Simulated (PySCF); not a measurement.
# From one method to the next for TcF2 (sextet), part 2 of 3

PySCF 2.14.0; each run moves one setting of the base script, with the edits that it forces.

## 6. CASCI (ROHF)

Variant 4 changes step after the SCF: mp2 → casci; SCF type: UHF → ROHF; active space: none → 5 electrons in 6 orbitals.

Input file input.py:

```python
from pyscf import gto, scf, mcscf

mol = gto.M(
    atom='Tc 0 0 0; F 1.904 0 0; F -1.904 0 0',
    basis='crenbl',
    ecp={'Tc': 'crenbl', 'F': 'crenbl'},
    charge=0,
    spin=5,
    verbose=4,
)
mf = scf.ROHF(mol)
mf.level_shift = 0.3
mf = mf.newton()
mf.kernel()
mc = mcscf.CASCI(mf, 6, 5)
mc.kernel()
mc.analyze()
mf.dip_moment()
print('orbital energies (hartree):', mf.mo_energy[..., max(0, mol.nelec[1]-3):mol.nelec[0]+3].round(4))
```

Started as:

```console
OMP_NUM_THREADS=1 python input.py
```

Output:

```text
[... 21 set-up lines left out, the same as in an earlier log ...]
******** <class 'pyscf.soscf.newton_ah.SecondOrderROHF'> ********
method = SecondOrderROHF
[... 12 set-up lines left out, the same as in an earlier log ...]
num. doubly occ = 12  num. singly occ = 5
******** <class 'pyscf.scf.rohf.ROHF'> Newton solver flags ********
[... 18 set-up lines left out, the same as in an earlier log ...]
  HOMO = -0.210360500627575  LUMO = -0.0443754343124688  gap/eV = 4.51668
Initial guess E= -127.45305462848  |g|= 1.43333
macro= 0  E= -127.677713221197  delta_E= -0.224659  |g|= 0.126786  3 KF 9 JK
macro= 1  E= -127.679843986666  delta_E= -0.00213077  |g|= 0.000657796  3 KF 12 JK
macro= 2  E= -127.679843987835  delta_E= -1.1685e-09  |g|= 3.984e-05  1 KF 4 JK
macro= 3  E= -127.679843987838  delta_E= -3.04112e-12  |g|= 1.01005e-05  1 KF 2 JK
Canonicalize SCF orbitals
macro X = 4  E=-127.679843987838  |g|= 1.01005e-05  total 9 KF 32 JK
converged SCF energy = -127.679843987838

******** <class 'pyscf.mcscf.casci.CASCI'> ********
CAS (5e+0e, 6o), ncore = 12, nvir = 54
natorb = False
canonicalization = True
sorting_mo_energy = False
******** <class 'pyscf.fci.direct_spin1.FCISolver'> ********
max. cycles = 200
conv_tol = 1e-08
davidson only = False
linear dependence = 1e-12
level shift = 0.001
max iter space = 12
nroots = 1
pspace_size = 400
spin = None
Density matrix diagonal elements [1. 1. 1. 1. 1. 0.]
CASCI converged
CASCI E = -127.679843987838  E(CI) = -7.47373939749794  S^2 = 8.7500000
Natural occ [ 1.  1.  1.  1.  1. -0.]
Natural orbital (expansion on meta-Lowdin AOs) in CAS space
               #1        #2        #3        #4        #5
0 Tc 4s         -0.00000   0.00000  -0.00000   0.00000  -0.02195
0 Tc 5s         -0.00000  -0.00000  -0.00000   0.00000  -0.63510
0 Tc 6s         -0.00000  -0.00000  -0.00000   0.00000  -0.21173
0 Tc 7s          0.00000   0.00000   0.00000  -0.00000   0.02402
0 Tc 8s         -0.00000  -0.00000  -0.00000   0.00000  -0.02968
0 Tc 4px        -0.00000   0.00000   0.00000  -0.00000  -0.00000
0 Tc 4py         0.00000   0.00000   0.00000  -0.00000  -0.00000
0 Tc 4pz         0.00000   0.00000   0.00000   0.00000   0.00000
0 Tc 5px        -0.00000   0.00000  -0.00000  -0.00000   0.00000
0 Tc 5py        -0.00000  -0.00000   0.00000   0.00000   0.00000
0 Tc 5pz        -0.00000  -0.00000  -0.00000  -0.00000   0.00000
0 Tc 6px        -0.00000   0.00000  -0.00000  -0.00000   0.00000
0 Tc 6py        -0.00000  -0.00000   0.00000   0.00000   0.00000
0 Tc 6pz        -0.00000  -0.00000   0.00000   0.00000   0.00000
0 Tc 7px        -0.00000  -0.00000   0.00000  -0.00000   0.00000
0 Tc 7py        -0.00000   0.00000  -0.00000  -0.00000  -0.00000
0 Tc 7pz        -0.00000   0.00000   0.00000   0.00000   0.00000
0 Tc 8px         0.00000   0.00000  -0.00000  -0.00000   0.00000
0 Tc 8py         0.00000   0.00000  -0.00000  -0.00000  -0.00000
0 Tc 8pz        -0.00000  -0.00000   0.00000   0.00000  -0.00000
0 Tc 4dxy        0.00424  -0.37742  -0.00000   0.00000  -0.00000
0 Tc 4dyz        0.32685   0.00367   0.00000  -0.00000   0.14199
0 Tc 4dz^2       0.00000  -0.00000  -0.26232  -0.29382  -0.00000
0 Tc 4dxz       -0.18871  -0.00212   0.00000  -0.00000   0.24594
0 Tc 4dx2-y2    -0.00000  -0.00000   0.71300  -0.63657  -0.00000
0 Tc 5dxy        0.01030  -0.91677  -0.00000   0.00000   0.00000
0 Tc 5dyz       -0.79395  -0.00892  -0.00000   0.00000  -0.31130
0 Tc 5dz^2       0.00000  -0.00000  -0.58881  -0.65950  -0.00000
0 Tc 5dxz       -0.45839  -0.00515   0.00000  -0.00000   0.53919
0 Tc 5dx2-y2     0.00000   0.00000  -0.08859   0.07909   0.00000
0 Tc 6dxy       -0.00035   0.03075   0.00000   0.00000  -0.00000
0 Tc 6dyz        0.02663   0.00030  -0.00000   0.00000  -0.04505
0 Tc 6dz^2       0.00000  -0.00000   0.03873   0.04338   0.00000
0 Tc 6dxz       -0.01538  -0.00017  -0.00000   0.00000  -0.07803
0 Tc 6dx2-y2    -0.00000  -0.00000   0.00247  -0.00221  -0.00000
0 Tc 7dxy       -0.00142   0.12653  -0.00000  -0.00000   0.00000
0 Tc 7dyz        0.10958   0.00123   0.00000  -0.00000   0.05196
0 Tc 7dz^2      -0.00000   0.00000   0.09634   0.10791   0.00000
0 Tc 7dxz        0.06326   0.00071  -0.00000   0.00000  -0.09000
0 Tc 7dx2-y2    -0.00000  -0.00000   0.05579  -0.04981  -0.00000
1 F 2s           0.00000  -0.00000   0.00000  -0.00000   0.06601
1 F 3s          -0.00000  -0.00000   0.00000  -0.00000   0.12236
1 F 4s          -0.00000  -0.00000   0.00000  -0.00000   0.05271
1 F 5s           0.00000   0.00000   0.00000  -0.00000   0.03389
1 F 2px         -0.00000  -0.00000  -0.00000   0.00000  -0.06002
1 F 2py          0.00000   0.00000  -0.13226   0.11808   0.00000
1 F 2pz          0.00000  -0.00000  -0.07634  -0.08551  -0.00000
1 F 3px          0.00000  -0.00000   0.00000  -0.00000   0.05955
1 F 3py         -0.00000  -0.00000  -0.02905   0.02594   0.00000
1 F 3pz          0.00000   0.00000   0.04440   0.04973   0.00000
1 F 4px         -0.00000   0.00000   0.00000  -0.00000   0.02045
1 F 4py         -0.00000   0.00000  -0.01162   0.01038   0.00000
1 F 4pz          0.00000  -0.00000   0.00470   0.00527  -0.00000
1 F 5px         -0.00000  -0.00000   0.00000  -0.00000   0.02264
1 F 5py         -0.00000   0.00000  -0.00932   0.00832   0.00000
1 F 5pz          0.00000  -0.00000   0.02846   0.03188   0.00000
2 F 2s           0.00000   0.00000   0.00000  -0.00000   0.06601
2 F 3s           0.00000   0.00000   0.00000  -0.00000   0.12236
2 F 4s           0.00000   0.00000   0.00000  -0.00000   0.05271
2 F 5s           0.00000  -0.00000   0.00000  -0.00000   0.03389
2 F 2px          0.00000  -0.00000   0.00000  -0.00000   0.06002
2 F 2py         -0.00000  -0.00000   0.13226  -0.11808  -0.00000
2 F 2pz         -0.00000   0.00000   0.07634   0.08551   0.00000
2 F 3px         -0.00000  -0.00000  -0.00000   0.00000  -0.05955
2 F 3py         -0.00000  -0.00000   0.02905  -0.02594  -0.00000
2 F 3pz          0.00000   0.00000  -0.04440  -0.04973  -0.00000
2 F 4px         -0.00000   0.00000  -0.00000   0.00000  -0.02045
2 F 4py         -0.00000  -0.00000   0.01162  -0.01038  -0.00000
2 F 4pz         -0.00000   0.00000  -0.00470  -0.00527  -0.00000
2 F 5px         -0.00000  -0.00000  -0.00000   0.00000  -0.02264
2 F 5py         -0.00000  -0.00000   0.00932  -0.00832  -0.00000
2 F 5pz          0.00000   0.00000  -0.02846  -0.03188  -0.00000
               #6
0 Tc 4s          0.00000
0 Tc 5s          0.00000
0 Tc 6s         -0.00000
0 Tc 7s          0.00000
0 Tc 8s         -0.00000
0 Tc 4px        -0.00675
0 Tc 4py         0.00000
0 Tc 4pz         0.01348
0 Tc 5px         0.46743
0 Tc 5py         0.00000
0 Tc 5pz        -0.00651
0 Tc 6px         0.14596
0 Tc 6py         0.00000
0 Tc 6pz         0.29404
0 Tc 7px        -0.56811
0 Tc 7py        -0.00000
0 Tc 7pz        -0.18273
0 Tc 8px         0.49144
0 Tc 8py        -0.00000
0 Tc 8pz        -0.25762
0 Tc 4dxy       -0.00000
0 Tc 4dyz        0.00000
0 Tc 4dz^2      -0.00000
0 Tc 4dxz        0.00000
0 Tc 4dx2-y2     0.00000
0 Tc 5dxy        0.00000
0 Tc 5dyz        0.00000
0 Tc 5dz^2       0.00000
0 Tc 5dxz        0.00000
0 Tc 5dx2-y2     0.00000
0 Tc 6dxy       -0.00000
0 Tc 6dyz        0.00000
0 Tc 6dz^2       0.00000
0 Tc 6dxz       -0.00000
0 Tc 6dx2-y2     0.00000
0 Tc 7dxy       -0.00000
0 Tc 7dyz        0.00000
0 Tc 7dz^2      -0.00000
0 Tc 7dxz        0.00000
0 Tc 7dx2-y2     0.00000
1 F 2s          -0.00000
1 F 3s           0.00000
1 F 4s           0.00000
1 F 5s           0.00000
1 F 2px         -0.00000
1 F 2py          0.01944
1 F 2pz         -0.04036
1 F 3px         -0.00000
1 F 3py         -0.02122
1 F 3pz          0.03417
1 F 4px          0.00000
1 F 4py         -0.00057
1 F 4pz         -0.00126
1 F 5px          0.00000
1 F 5py         -0.01555
1 F 5pz          0.02934
2 F 2s          -0.00000
2 F 3s          -0.00000
2 F 4s          -0.00000
2 F 5s          -0.00000
2 F 2px          0.00000
2 F 2py          0.01944
2 F 2pz         -0.04036
2 F 3px         -0.00000
2 F 3py         -0.02122
2 F 3pz          0.03417
2 F 4px          0.00000
2 F 4py         -0.00057
2 F 4pz         -0.00126
2 F 5px          0.00000
2 F 5py         -0.01555
2 F 5pz          0.02934
<mo_coeff-mcscf|mo_coeff-hf>  1      1        1.00000000
<mo_coeff-mcscf|mo_coeff-hf>  2      2        1.00000000
<mo_coeff-mcscf|mo_coeff-hf>  3      3        0.65520897
<mo_coeff-mcscf|mo_coeff-hf>  3      4        0.75544769
<mo_coeff-mcscf|mo_coeff-hf>  4      3        0.75544769
<mo_coeff-mcscf|mo_coeff-hf>  4      4       -0.65520897
<mo_coeff-mcscf|mo_coeff-hf>  5      5        1.00000000
<mo_coeff-mcscf|mo_coeff-hf>  6      6        1.00000000
<mo_coeff-mcscf|mo_coeff-hf>  7      7        1.00000000
<mo_coeff-mcscf|mo_coeff-hf>  8      8       -0.54633717
<mo_coeff-mcscf|mo_coeff-hf>  8      9        0.83756534
<mo_coeff-mcscf|mo_coeff-hf>  9      8        0.83756534
<mo_coeff-mcscf|mo_coeff-hf>  9      9        0.54633717
<mo_coeff-mcscf|mo_coeff-hf>  10     10       0.93675639
<mo_coeff-mcscf|mo_coeff-hf>  11     11       0.93675639
<mo_coeff-mcscf|mo_coeff-hf>  12     12       1.00000000
<mo_coeff-mcscf|mo_coeff-hf>  13     13       1.00000000
<mo_coeff-mcscf|mo_coeff-hf>  14     14       1.00000000
<mo_coeff-mcscf|mo_coeff-hf>  15     15       1.00000000
<mo_coeff-mcscf|mo_coeff-hf>  16     16       1.00000000
<mo_coeff-mcscf|mo_coeff-hf>  17     17       1.00000000
<mo_coeff-mcscf|mo_coeff-hf>  18     18       1.00000000
<mo_coeff-mcscf|mo_coeff-hf>  19     19       1.00000000
<mo_coeff-mcscf|mo_coeff-hf>  20     20       1.00000000
<mo_coeff-mcscf|mo_coeff-hf>  21     21       1.00000000
<mo_coeff-mcscf|mo_coeff-hf>  22     22       0.98348320
<mo_coeff-mcscf|mo_coeff-hf>  23     23       0.98348320
<mo_coeff-mcscf|mo_coeff-hf>  24     24       1.00000000
<mo_coeff-mcscf|mo_coeff-hf>  25     25       1.00000000
<mo_coeff-mcscf|mo_coeff-hf>  26     26       0.89169750
<mo_coeff-mcscf|mo_coeff-hf>  26     27       0.45263182
<mo_coeff-mcscf|mo_coeff-hf>  27     26      -0.45263182
<mo_coeff-mcscf|mo_coeff-hf>  27     27       0.89169750
<mo_coeff-mcscf|mo_coeff-hf>  28     29       0.98033895
<mo_coeff-mcscf|mo_coeff-hf>  29     28       0.98033895
<mo_coeff-mcscf|mo_coeff-hf>  30     30       1.00000000
<mo_coeff-mcscf|mo_coeff-hf>  31     31       1.00000000
<mo_coeff-mcscf|mo_coeff-hf>  32     32       1.00000000
<mo_coeff-mcscf|mo_coeff-hf>  33     33       0.80354102
<mo_coeff-mcscf|mo_coeff-hf>  33     34      -0.59524939
<mo_coeff-mcscf|mo_coeff-hf>  34     33       0.59524939
<mo_coeff-mcscf|mo_coeff-hf>  34     34       0.80354102
<mo_coeff-mcscf|mo_coeff-hf>  35     36       0.97958394
<mo_coeff-mcscf|mo_coeff-hf>  36     35       0.97958394
<mo_coeff-mcscf|mo_coeff-hf>  37     37       1.00000000
<mo_coeff-mcscf|mo_coeff-hf>  38     38       0.98194412
<mo_coeff-mcscf|mo_coeff-hf>  39     39       0.98194412
<mo_coeff-mcscf|mo_coeff-hf>  40     40       1.00000000
<mo_coeff-mcscf|mo_coeff-hf>  41     41       1.00000000
<mo_coeff-mcscf|mo_coeff-hf>  42     42       1.00000000
<mo_coeff-mcscf|mo_coeff-hf>  43     44       0.98895485
<mo_coeff-mcscf|mo_coeff-hf>  44     43       0.98895485
<mo_coeff-mcscf|mo_coeff-hf>  45     46       0.98942226
<mo_coeff-mcscf|mo_coeff-hf>  46     45       0.98942226
<mo_coeff-mcscf|mo_coeff-hf>  47     47       1.00000000
<mo_coeff-mcscf|mo_coeff-hf>  48     48       1.00000000
<mo_coeff-mcscf|mo_coeff-hf>  49     49       1.00000000
<mo_coeff-mcscf|mo_coeff-hf>  50     51       0.95434687
<mo_coeff-mcscf|mo_coeff-hf>  51     50       0.95434687
<mo_coeff-mcscf|mo_coeff-hf>  52     52       0.74210206
<mo_coeff-mcscf|mo_coeff-hf>  52     53       0.67028690
<mo_coeff-mcscf|mo_coeff-hf>  53     52      -0.67028690
<mo_coeff-mcscf|mo_coeff-hf>  53     53       0.74210206
<mo_coeff-mcscf|mo_coeff-hf>  54     54       1.00000000
<mo_coeff-mcscf|mo_coeff-hf>  55     55       1.00000000
<mo_coeff-mcscf|mo_coeff-hf>  56     56       0.98782960
<mo_coeff-mcscf|mo_coeff-hf>  57     57       0.98782960
<mo_coeff-mcscf|mo_coeff-hf>  58     58       0.99725580
<mo_coeff-mcscf|mo_coeff-hf>  59     59       0.99725580
<mo_coeff-mcscf|mo_coeff-hf>  60     60       1.00000000
<mo_coeff-mcscf|mo_coeff-hf>  61     61       0.71947013
<mo_coeff-mcscf|mo_coeff-hf>  61     62       0.69452338
<mo_coeff-mcscf|mo_coeff-hf>  62     61      -0.69452338
<mo_coeff-mcscf|mo_coeff-hf>  62     62       0.71947013
<mo_coeff-mcscf|mo_coeff-hf>  63     63       1.00000000
<mo_coeff-mcscf|mo_coeff-hf>  64     64       0.76979428
<mo_coeff-mcscf|mo_coeff-hf>  64     65      -0.63829207
<mo_coeff-mcscf|mo_coeff-hf>  65     64       0.63829207
<mo_coeff-mcscf|mo_coeff-hf>  65     65       0.76979428
<mo_coeff-mcscf|mo_coeff-hf>  66     66       0.71060617
<mo_coeff-mcscf|mo_coeff-hf>  66     67       0.70358999
<mo_coeff-mcscf|mo_coeff-hf>  67     66      -0.70358999
<mo_coeff-mcscf|mo_coeff-hf>  67     67       0.71060617
<mo_coeff-mcscf|mo_coeff-hf>  68     68       1.00000000
<mo_coeff-mcscf|mo_coeff-hf>  69     69       1.00000000
<mo_coeff-mcscf|mo_coeff-hf>  70     70       1.00000000
<mo_coeff-mcscf|mo_coeff-hf>  71     71       1.00000000
<mo_coeff-mcscf|mo_coeff-hf>  72     72       1.00000000
** Largest CI components **
  [alpha occ-orbitals] [beta occ-orbitals]            CI coefficient
  [0 1 2 3 4]          []                              1.000000000000
 ** Mulliken pop on meta-lowdin orthogonal AOs  **
 ** Mulliken pop  **
pop of  0 Tc 4s           1.80739
pop of  0 Tc 5s           0.51726
pop of  0 Tc 6s           0.07991
pop of  0 Tc 7s           0.02244
pop of  0 Tc 8s           0.14735
pop of  0 Tc 4px          0.01415
pop of  0 Tc 4py          0.27380
pop of  0 Tc 4pz          0.26207
pop of  0 Tc 5px          0.14630
pop of  0 Tc 5py          1.57731
pop of  0 Tc 5pz          1.71826
pop of  0 Tc 6px          1.83334
pop of  0 Tc 6py          0.02172
pop of  0 Tc 6pz          0.01548
pop of  0 Tc 7px          0.01554
pop of  0 Tc 7py          0.00309
pop of  0 Tc 7pz          0.00670
pop of  0 Tc 8px          0.00199
pop of  0 Tc 8py          0.01823
pop of  0 Tc 8pz          0.00874
pop of  0 Tc 4dxy         0.14246
pop of  0 Tc 4dyz         0.13464
pop of  0 Tc 4dz^2        0.15974
pop of  0 Tc 4dxz         0.11900
pop of  0 Tc 4dx2-y2      1.04529
pop of  0 Tc 5dxy         0.84058
pop of  0 Tc 5dyz         0.74852
pop of  0 Tc 5dz^2        0.82793
pop of  0 Tc 5dxz         0.56439
pop of  0 Tc 5dx2-y2      0.01566
pop of  0 Tc 6dxy         0.00095
pop of  0 Tc 6dyz         0.00447
pop of  0 Tc 6dz^2        0.00610
pop of  0 Tc 6dxz         0.01151
pop of  0 Tc 6dx2-y2      0.00002
pop of  0 Tc 7dxy         0.01601
pop of  0 Tc 7dyz         0.01613
pop of  0 Tc 7dz^2        0.02167
pop of  0 Tc 7dxz         0.01636
pop of  0 Tc 7dx2-y2      0.00671
pop of  1 F 2s            1.90227
pop of  1 F 3s            0.03054
pop of  1 F 4s            0.02210
pop of  1 F 5s            0.05424
pop of  1 F 2px           1.90422
pop of  1 F 2py           1.95282
pop of  1 F 2pz           1.97223
pop of  1 F 3px           0.03257
pop of  1 F 3py           0.00552
pop of  1 F 3pz           0.01030
pop of  1 F 4px           0.00283
pop of  1 F 4py           0.00132
pop of  1 F 4pz           0.00138
pop of  1 F 5px           0.00948
pop of  1 F 5py           0.00088
pop of  1 F 5pz           0.00271
pop of  2 F 2s            1.90227
pop of  2 F 3s            0.03054
pop of  2 F 4s            0.02210
pop of  2 F 5s            0.05424
pop of  2 F 2px           1.90422
pop of  2 F 2py           1.95282
pop of  2 F 2pz           1.97223
pop of  2 F 3px           0.03257
pop of  2 F 3py           0.00552
pop of  2 F 3pz           0.01030
pop of  2 F 4px           0.00283
pop of  2 F 4py           0.00132
pop of  2 F 4pz           0.00138
pop of  2 F 5px           0.00948
pop of  2 F 5py           0.00088
pop of  2 F 5pz           0.00271
 ** Mulliken atomic charges  **
charge of    0Tc =      1.81081
charge of    1F =     -0.90541
charge of    2F =     -0.90541
Mulliken spin population analysis on meta-Lowdin AOs:
 ** Mulliken pop on meta-lowdin orthogonal AOs  **
 ** Mulliken pop  **
pop of  0 Tc 4s           0.00048
pop of  0 Tc 5s           0.40335
pop of  0 Tc 6s           0.04483
pop of  0 Tc 7s           0.00058
pop of  0 Tc 8s           0.00088
pop of  0 Tc 4px         -0.00000
pop of  0 Tc 4py         -0.00000
pop of  0 Tc 4pz          0.00000
pop of  0 Tc 5px         -0.00000
pop of  0 Tc 5py         -0.00000
pop of  0 Tc 5pz          0.00000
pop of  0 Tc 6px         -0.00000
pop of  0 Tc 6py          0.00000
pop of  0 Tc 6pz          0.00000
pop of  0 Tc 7px         -0.00000
pop of  0 Tc 7py         -0.00000
pop of  0 Tc 7pz          0.00000
pop of  0 Tc 8px         -0.00000
pop of  0 Tc 8py         -0.00000
pop of  0 Tc 8pz          0.00000
pop of  0 Tc 4dxy         0.14246
pop of  0 Tc 4dyz         0.12701
pop of  0 Tc 4dz^2        0.15514
pop of  0 Tc 4dxz         0.09610
pop of  0 Tc 4dx2-y2      0.91359
pop of  0 Tc 5dxy         0.84058
pop of  0 Tc 5dyz         0.72735
pop of  0 Tc 5dz^2        0.78163
pop of  0 Tc 5dxz         0.50087
pop of  0 Tc 5dx2-y2      0.01410
pop of  0 Tc 6dxy         0.00095
pop of  0 Tc 6dyz         0.00274
pop of  0 Tc 6dz^2        0.00338
pop of  0 Tc 6dxz         0.00632
pop of  0 Tc 6dx2-y2      0.00001
pop of  0 Tc 7dxy         0.01601
pop of  0 Tc 7dyz         0.01471
pop of  0 Tc 7dz^2        0.02093
pop of  0 Tc 7dxz         0.01210
pop of  0 Tc 7dx2-y2      0.00559
pop of  1 F 2s            0.00436
pop of  1 F 3s            0.01497
pop of  1 F 4s            0.00278
pop of  1 F 5s            0.00115
pop of  1 F 2px           0.00360
pop of  1 F 2py           0.03144
pop of  1 F 2pz           0.01314
pop of  1 F 3px           0.00355
pop of  1 F 3py           0.00152
pop of  1 F 3pz           0.00444
pop of  1 F 4px           0.00042
pop of  1 F 4py           0.00024
pop of  1 F 4pz           0.00005
pop of  1 F 5px           0.00051
pop of  1 F 5py           0.00016
pop of  1 F 5pz           0.00183
pop of  2 F 2s            0.00436
pop of  2 F 3s            0.01497
pop of  2 F 4s            0.00278
pop of  2 F 5s            0.00115
pop of  2 F 2px           0.00360
pop of  2 F 2py           0.03144
pop of  2 F 2pz           0.01314
pop of  2 F 3px           0.00355
pop of  2 F 3py           0.00152
pop of  2 F 3pz           0.00444
pop of  2 F 4px           0.00042
pop of  2 F 4py           0.00024
pop of  2 F 4pz           0.00005
pop of  2 F 5px           0.00051
pop of  2 F 5py           0.00016
pop of  2 F 5pz           0.00183
 ** Mulliken atomic charges  **
charge of    0Tc =     10.16830
charge of    1F =      6.91585
charge of    2F =      6.91585
spop of 0 Tc 4s         0.00048
spop of 0 Tc 5s         0.40335
spop of 0 Tc 6s         0.04483
spop of 0 Tc 7s         0.00058
spop of 0 Tc 8s         0.00088
spop of 0 Tc 4px       -0.00000
spop of 0 Tc 4py       -0.00000
spop of 0 Tc 4pz        0.00000
spop of 0 Tc 5px       -0.00000
spop of 0 Tc 5py       -0.00000
spop of 0 Tc 5pz        0.00000
spop of 0 Tc 6px       -0.00000
spop of 0 Tc 6py        0.00000
spop of 0 Tc 6pz        0.00000
spop of 0 Tc 7px       -0.00000
spop of 0 Tc 7py       -0.00000
spop of 0 Tc 7pz        0.00000
spop of 0 Tc 8px       -0.00000
spop of 0 Tc 8py       -0.00000
spop of 0 Tc 8pz        0.00000
spop of 0 Tc 4dxy       0.14246
spop of 0 Tc 4dyz       0.12701
spop of 0 Tc 4dz^2      0.15514
spop of 0 Tc 4dxz       0.09610
spop of 0 Tc 4dx2-y2    0.91359
spop of 0 Tc 5dxy       0.84058
spop of 0 Tc 5dyz       0.72735
spop of 0 Tc 5dz^2      0.78163
spop of 0 Tc 5dxz       0.50087
spop of 0 Tc 5dx2-y2    0.01410
spop of 0 Tc 6dxy       0.00095
spop of 0 Tc 6dyz       0.00274
spop of 0 Tc 6dz^2      0.00338
spop of 0 Tc 6dxz       0.00632
spop of 0 Tc 6dx2-y2    0.00001
spop of 0 Tc 7dxy       0.01601
spop of 0 Tc 7dyz       0.01471
spop of 0 Tc 7dz^2      0.02093
spop of 0 Tc 7dxz       0.01210
spop of 0 Tc 7dx2-y2    0.00559
spop of 1 F 2s          0.00436
spop of 1 F 3s          0.01497
spop of 1 F 4s          0.00278
spop of 1 F 5s          0.00115
spop of 1 F 2px         0.00360
spop of 1 F 2py         0.03144
spop of 1 F 2pz         0.01314
spop of 1 F 3px         0.00355
spop of 1 F 3py         0.00152
spop of 1 F 3pz         0.00444
spop of 1 F 4px         0.00042
spop of 1 F 4py         0.00024
spop of 1 F 4pz         0.00005
spop of 1 F 5px         0.00051
spop of 1 F 5py         0.00016
spop of 1 F 5pz         0.00183
spop of 2 F 2s          0.00436
spop of 2 F 3s          0.01497
spop of 2 F 4s          0.00278
spop of 2 F 5s          0.00115
spop of 2 F 2px         0.00360
spop of 2 F 2py         0.03144
spop of 2 F 2pz         0.01314
spop of 2 F 3px         0.00355
spop of 2 F 3py         0.00152
spop of 2 F 3pz         0.00444
spop of 2 F 4px         0.00042
spop of 2 F 4py         0.00024
spop of 2 F 4pz         0.00005
spop of 2 F 5px         0.00051
spop of 2 F 5py         0.00016
spop of 2 F 5pz         0.00183
Mulliken atomic spins:
spin of  0Tc =      4.83170
spin of  1F =      0.08415
spin of  2F =      0.08415
Dipole moment(X, Y, Z, Debye): -0.00000, -0.00000, -0.00000
orbital energies (hartree): [-0.5752 -0.5752 -0.5627 -0.2201 -0.2201 -0.1756 -0.1756 -0.1704  0.0385
  0.0385  0.0841]
```

It took 2.9 s on 1 thread of Arm Neoverse N1, shared host.

Outcome: E(SCF) = -127.679844 Eh (+0.1385 eV from the base), 4 macro-iterations, E(CAS) − E(SCF) = 0.00000 Eh, μ = 0.00 D (of the SCF density).

Natural occupations of the active orbitals: 1.00, 1.00, 1.00, 1.00, 1.00, 0.00. All lie within 0.1 of a whole number.

(Continued in part 3 of 3.)
